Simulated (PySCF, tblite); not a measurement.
# C₂H₁₀AsNSi: geometry, infrared bands and NMR shifts

What infrared bands and NMR shifts should C₂H₁₀AsNSi (`C[As](C)[SiH2]N`) show?

Computed with tblite 0.8.0 and PySCF 2.14.0, with density-fitted response routines of our own, on a single molecule in the gas phase. Atoms count from 0, in the outputs and in this text.

## 1. The molecule as given

15 atoms, charge 0, multiplicity 1; geometry from: force field or distance geometry start.

Bonds of the start (Å): C0–As1 1.98, As1–C2 1.94, As1–Si3 2.32, Si3–N4 1.78, C0–H5 1.11, C0–H6 1.12, C0–H7 1.10, C2–H8 1.11, C2–H9 1.12, C2–H10 1.09, Si3–H11 1.49, Si3–H12 1.47, N4–H13 1.05, N4–H14 1.05.

## 2. Relaxing the molecule with GFN2-xTB

The job: settings as JSON, then the geometry in Å.

```
{"job": {"kind": "relax", "xc": "GFN2-xTB", "basis": "xTB"}, "charge": 0, "multiplicity": 1}
C     -1.897100    -1.451700     0.040400
As    -0.629100    -0.213200    -0.838700
C     -1.072100     1.656800    -0.567100
Si     1.544300    -0.721800    -0.212900
N      2.545000     0.690400    -0.612100
H     -2.262400    -1.059400     1.009200
H     -2.768800    -1.498800    -0.658900
H     -1.375100    -2.418800     0.147800
H     -1.919100     1.699300     0.147700
H     -1.419400     2.131300    -1.519100
H     -0.227800     2.207400    -0.147700
H      1.649400    -1.097400     1.220100
H      1.983900    -1.879400    -1.004500
H      3.569000     0.484500    -0.558900
H      2.274800     1.478700     0.027200
```

Command:

```console
> OMP_NUM_THREADS=1 python probes_run.py task.json out
```

This one command runs all jobs of the session in turn.

Output:

```text
step      E/eV     max force
  0    -445.43651    2.874
  1    -445.66811    2.160
  2    -445.88976    0.926
  3    -445.95635    0.781
  4    -446.01160    0.493
  5    -446.02701    0.528
  6    -446.05332    0.510
  7    -446.07798    0.486
  8    -446.11101    0.575
  9    -446.14296    0.606
 10    -446.16777    0.448
 11    -446.18118    0.277
 12    -446.19013    0.238
 13    -446.19776    0.227
 14    -446.20622    0.259
 15    -446.21588    0.319
 16    -446.22535    0.299
 17    -446.23341    0.224
 18    -446.24083    0.220
 19    -446.24933    0.270
 20    -446.25771    0.259
 21    -446.26357    0.170
 22    -446.26707    0.124
 23    -446.26955    0.114
 24    -446.27184    0.113
 25    -446.27391    0.126
 26    -446.27562    0.106
 27    -446.27718    0.082
 28    -446.27886    0.087
 29    -446.28066    0.102
 30    -446.28243    0.119
 31    -446.28411    0.110
 32    -446.28572    0.095
 33    -446.28750    0.116
 34    -446.28977    0.136
 35    -446.29271    0.137
 36    -446.29626    0.137
 37    -446.29980    0.129
 38    -446.30262    0.117
 39    -446.30492    0.106
 40    -446.30689    0.119
 41    -446.30805    0.149
 42    -446.30959    0.128
 43    -446.31081    0.106
 44    -446.31262    0.073
 45    -446.31344    0.089
 46    -446.31492    0.113
 47    -446.31597    0.161
 48    -446.31695    0.081
 49    -446.31804    0.076
 50    -446.31883    0.088
 51    -446.31994    0.080
 52    -446.32108    0.092
 53    -446.32247    0.089
 54    -446.32355    0.079
 55    -446.32444    0.088
 56    -446.32510    0.093
 57    -446.32629    0.098
 58    -446.32779    0.131
 59    -446.32958    0.115
 60    -446.33115    0.136
 61    -446.33265    0.088
 62    -446.33401    0.100
 63    -446.33520    0.126
 64    -446.33610    0.078
 65    -446.33677    0.058
 66    -446.33735    0.081
 67    -446.33896    0.146
 68    -446.34104    0.169
 69    -446.34324    0.119
 70    -446.34471    0.122
 71    -446.34585    0.098
 72    -446.34709    0.137
 73    -446.34897    0.165
 74    -446.35129    0.168
 75    -446.35492    0.165
 76    -446.35892    0.207
 77    -446.36449    0.270
 78    -446.36764    0.262
 79    -446.37003    0.582
 80    -446.37596    0.218
 81    -446.37855    0.104
 82    -446.37978    0.087
 83    -446.38101    0.095
 84    -446.38240    0.104
 85    -446.38396    0.114
 86    -446.38595    0.107
 87    -446.38853    0.126
 88    -446.39143    0.105
 89    -446.39367    0.094
 90    -446.39484    0.080
 91    -446.39562    0.076
 92    -446.39647    0.077
 93    -446.39750    0.088
 94    -446.39859    0.096
 95    -446.39956    0.110
 96    -446.40077    0.105
 97    -446.40186    0.081
 98    -446.40309    0.085
 99    -446.40411    0.058
100    -446.40479    0.059
101    -446.40527    0.061
102    -446.40588    0.071
103    -446.40686    0.062
104    -446.40827    0.097
105    -446.40953    0.081
106    -446.41026    0.065
107    -446.41058    0.064
108    -446.41099    0.059
109    -446.41165    0.059
110    -446.41233    0.065
111    -446.41285    0.066
112    -446.41327    0.068
113    -446.41377    0.078
114    -446.41438    0.065
115    -446.41491    0.040
116    -446.41521    0.030
117    -446.41540    0.036
118    -446.41561    0.035
119    -446.41594    0.042
120    -446.41644    0.074
121    -446.41707    0.092
122    -446.41756    0.057
123    -446.41781    0.036
124    -446.41793    0.024
125    -446.41799    0.016
126    -446.41802    0.018
127    -446.41805    0.017
128    -446.41810    0.016
129    -446.41815    0.016
130    -446.41821    0.016
131    -446.41825    0.017
132    -446.41828    0.012
133    -446.41830    0.009
```

Relaxation path: (not every step is listed)

```
step  energy from step 0 (eV)  largest force (eV/Å)
   0                   0.0000                2.8741
   1                  -0.2316                2.1604
   2                  -0.4533                0.9262
   3                  -0.5198                0.7808
   4                  -0.5751                0.4932
   5                  -0.5905                0.5282
   6                  -0.6168                0.5103
   7                  -0.6415                0.4863
   8                  -0.6745                0.5746
  20                  -0.8212                0.2586
  32                  -0.8492                0.0949
  44                  -0.8761                0.0734
  56                  -0.8886                0.0925
  68                  -0.9045                0.1685
  80                  -0.9395                0.2182
  92                  -0.9600                0.0774
 104                  -0.9718                0.0967
 116                  -0.9787                0.0299
 128                  -0.9816                0.0164
 129                  -0.9816                0.0163
 130                  -0.9817                0.0156
 131                  -0.9817                0.0175
 132                  -0.9818                0.0124
 133                  -0.9818                0.0087
```

Close pairs (by a distance rule), those that changed most:

```
  bond  before (Å)  after (Å)  change (Å)
Si3–N4       1.776      1.726      -0.050
N4–H14       1.050      1.008      -0.043
As1–C2       1.941      1.982      +0.041
N4–H13       1.046      1.007      -0.039
 C2–H9       1.119      1.091      -0.028
 C0–H6       1.119      1.091      -0.028
 C2–H8       1.109      1.090      -0.019
 C0–H5       1.107      1.089      -0.018
```

The next job starts from the end point, and lists it.

## 3. Infrared spectrum with GFN2-xTB

The job: settings as JSON, then the geometry in Å.

```
{"job": {"kind": "ir", "xc": "GFN2-xTB", "basis": "xTB"}, "charge": 0, "multiplicity": 1}
C     -1.727434    -1.352899    -0.334938
As    -0.538890    -0.106490    -1.302023
C     -1.101466     1.525103    -0.328360
Si     1.348119    -0.565682    -0.017532
N      2.619417     0.383299    -0.698133
H     -1.669244    -1.204609     0.742805
H     -2.762466    -1.204274    -0.645723
H     -1.455776    -2.383934    -0.558444
H     -1.059016     1.382906     0.751288
H     -2.125660     1.783318    -0.600719
H     -0.465880     2.369402    -0.594496
H      1.139559    -0.328455     1.434709
H      1.829321    -1.949761    -0.122980
H      3.539729     0.322967    -0.294536
H      2.425273     1.337099    -0.958487
```

Output:

```text
mode    cm-1     km/mol
  1      31.5      1.05
  2     108.4      0.83
  3     148.7      0.68
  4     163.3      0.39
  5     169.9      1.99
  6     189.8      0.47
  7     216.6     11.74
  8     224.6      6.64
  9     364.2      1.42
 10     439.1     12.04
 11     518.0    188.20
 12     562.4     35.27
 13     570.1     42.69
 14     576.6     89.75
 15     684.8    267.63
 16     758.9      3.10
 17     809.5      8.52
 18     818.9     79.54
 19     823.6    157.25
 20     838.7    270.59
 21     850.7     67.80
 22     885.4    172.15
 23    1311.2      0.87
 24    1321.4      2.01
 25    1462.3      0.02
 26    1469.9      0.69
 27    1471.7      4.33
 28    1477.5      1.16
 29    1529.2     41.74
 30    2037.8    410.24
 31    2192.5    326.33
 32    2967.4      0.93
 33    2970.4     78.04
 34    2972.1     29.82
 35    2978.0     44.13
 36    2986.0     45.76
 37    2991.4     26.01
 38    3465.8      0.72
 39    3502.1      6.33
```

The strongest bands and the atoms that carry them (share of the mass-weighted mode):

```
cm⁻¹  km/mol                                   atoms
 518   188.2             H13 44 %, H14 29 %, N4 17 %
 577    89.8                      H12 39 %, H11 34 %
 685   267.6                      H11 44 %, H12 34 %
 824   157.2      H6 29 %, H5 16 %, H9 14 %, C0 10 %
 839   270.6  H13 21 %, H14 20 %, H11 17 %, H12 14 %
 885   172.2                       N4 50 %, Si3 37 %
2038   410.2                                H11 96 %
2192   326.3                                H12 96 %
```

## 4. Shielding tensors: PBE0/pcSseg-1

Same as in step 3 but for these lines:

```diff
@@ -1,2 +1,2 @@
-{"job": {"kind": "ir", "xc": "GFN2-xTB", "basis": "xTB"}, "charge": 0, "multiplicity": 1}
+{"job": {"kind": "nmr", "xc": "PBE0", "basis": "pcSseg-1"}, "charge": 0, "multiplicity": 1}
 C     -1.727434    -1.352899    -0.334938
```

Level: GIAO PBE0/pcSseg-1 NMR shielding, non-relativistic, gas phase.

Output:

```text
coarse grid: 53944 points
cycle   1  E = -2661.4830830241  dE = -6.739e-01  |g| = 8.342e-01  |ddm| = 3.474e+00
cycle   2  E = -2661.4449185715  dE =  3.816e-02  |g| = 8.105e-01  |ddm| = 9.874e-01
cycle   3  E = -2661.5508350545  dE = -1.059e-01  |g| = 1.505e-01  |ddm| = 7.080e-01
cycle   4  E = -2661.5558132911  dE = -4.978e-03  |g| = 3.224e-02  |ddm| = 1.527e-01
cycle   5  E = -2661.5559629605  dE = -1.497e-04  |g| = 7.802e-03  |ddm| = 2.604e-02
cycle   6  E = -2661.5559773463  dE = -1.439e-05  |g| = 1.743e-03  |ddm| = 9.356e-03
cycle   7  E = -2661.5559782354  dE = -8.891e-07  |g| = 2.783e-04  |ddm| = 2.375e-03
final grid: 112128 points
cycle   8  E = -2661.5560196231  dE = -3.492e-08  |g| = 2.990e-04  |ddm| = 1.348e-03
cycle   9  E = -2661.5560196078  dE =  1.537e-08  |g| = 3.904e-04  |ddm| = 6.626e-04
cycle  10  E = -2661.5560196427  dE = -3.494e-08  |g| = 3.091e-05  |ddm| = 3.648e-04
cycle  11  E = -2661.5560196429  dE = -1.855e-10  |g| = 9.301e-06  |ddm| = 3.411e-05
converged SCF energy = -2661.5560196429

GIAO shielding tensors (ppm)
atom      isotropic    diamagn.    paramagn.     s11        s22        s33       span
  0 C      181.001     248.980     -67.979    165.191    184.318    193.493     28.302
  1 As    1658.985    2877.366   -1218.381   1525.938   1678.635   1772.382    246.444
  2 C      176.851     249.626     -72.775    163.655    174.994    191.903     28.248
  3 Si     366.012     879.872    -513.860    318.692    347.172    432.173    113.481
  4 N      263.922     316.527     -52.605    229.912    254.585    307.269     77.357
  5 H       30.779      31.281      -0.501     25.083     28.883     38.371     13.288
  6 H       30.670      29.370       1.300     25.250     27.444     39.316     14.066
  7 H       30.930      29.764       1.166     25.187     27.460     40.144     14.957
  8 H       30.640      31.708      -1.069     25.569     28.271     38.078     12.509
  9 H       30.529      29.893       0.636     25.091     27.451     39.044     13.953
 10 H       30.780      30.835      -0.055     25.270     27.758     39.312     14.042
 11 H       26.437      30.334      -3.897     22.611     25.528     31.172      8.561
 12 H       26.622      29.632      -3.009     22.904     25.369     31.594      8.689
 13 H       31.762      29.112       2.650     23.227     27.025     45.032     21.805
 14 H       31.850      32.123      -0.273     23.219     31.063     41.267     18.049
```

Run time: 47 s. Hardware: 1 thread of Intel Xeon at 2.70GHz, shared host; peak memory 0.71 GiB.

Shifts follow as δ = σ(reference) − σ, with reference shieldings (ppm) from runs at the same level and on the same kind of geometry: 1H TMS 31.72, 13C TMS 186.9, 29Si TMS 349.2, 15N NH3 267.7, 75As AsH3 1989. The references are single molecules in the gas phase, so shifts against H2O, NH3, PH3, H3PO4 or CFCl3 are not on the usual liquid scales and can be off by tens of ppm. Shifts against hydride references such as AlH4− lie on their own scale. Atoms listed in one row are averaged.

```
                  atoms                               environment  σ (ppm)  δ (ppm)
                 C0, C2                methyl carbon bonded to As    178.9      8.0
               H11, H12     hydrogen on a silicon bonded to As, N    26.53     5.19
H5, H6, H7, H8, H9, H10  hydrogen on a methyl carbon bonded to As    30.72     1.00
               H13, H14       hydrogen on a nitrogen bonded to Si    31.81    -0.09
                    As1                 arsenic bonded to 2 C, Si     1659      330
                    Si3              silicon bonded to As, N, 2 H    366.0    -16.9
                     N4                nitrogen bonded to Si, 2 H    263.9      3.8
```

Charges from the same density, by scheme (e):

```
 atoms  Mulliken    IAO  Hirshfeld  ESP fit
C0, C2     -0.42  -0.60      -0.17    -0.23
   As1     -0.23   0.25       0.12    -0.20
   Si3      0.70   0.68       0.29     0.79
    N4     -0.63  -0.84      -0.33    -1.13
```

Mayer bond orders: C0–As1 1.02, As1–C2 1.01, As1–Si3 0.89, Si3–N4 1.03.

## 5. Outcome

| quantity | value |
| --- | --- |
| strongest single infrared mode (GFN2-xTB) | 2038 cm⁻¹, 410 km/mol |
| zero-point energy (GFN2-xTB) | 71.3 kcal/mol |
| 13C shifts against TMS (PBE0/pcSseg-1, means over atoms taken as alike) | 8.0 ppm |
| 1H shifts against TMS (PBE0/pcSseg-1, means over atoms taken as alike) | 5.19, 1.00, -0.09 ppm |
| 75As shifts against AsH3 (PBE0/pcSseg-1) | 330 ppm |
| 29Si shifts against TMS (PBE0/pcSseg-1) | -16.9 ppm |
| 15N shifts against NH3 (PBE0/pcSseg-1) | 3.8 ppm |

**Reading.** Over 133 steps the energy fell by 0.982 eV; of the close pairs, Si3–N4 changed most, 1.776 to 1.726 Å. All 39 modes are real, so the xTB geometry is a minimum. The strongest single mode, at 2038 cm⁻¹, moves mainly H11. Unscaled tight-binding wavenumbers are off by several per cent, some by more. Its intensities can rank the bands wrongly. At PBE0/pcSseg-1: Shielding is most anisotropic at As1 (span 246 ppm, paramagnetic term -1218 ppm). Spin-orbit coupling is left out, which matters for shieldings and couplings at and beside the heavy atoms.
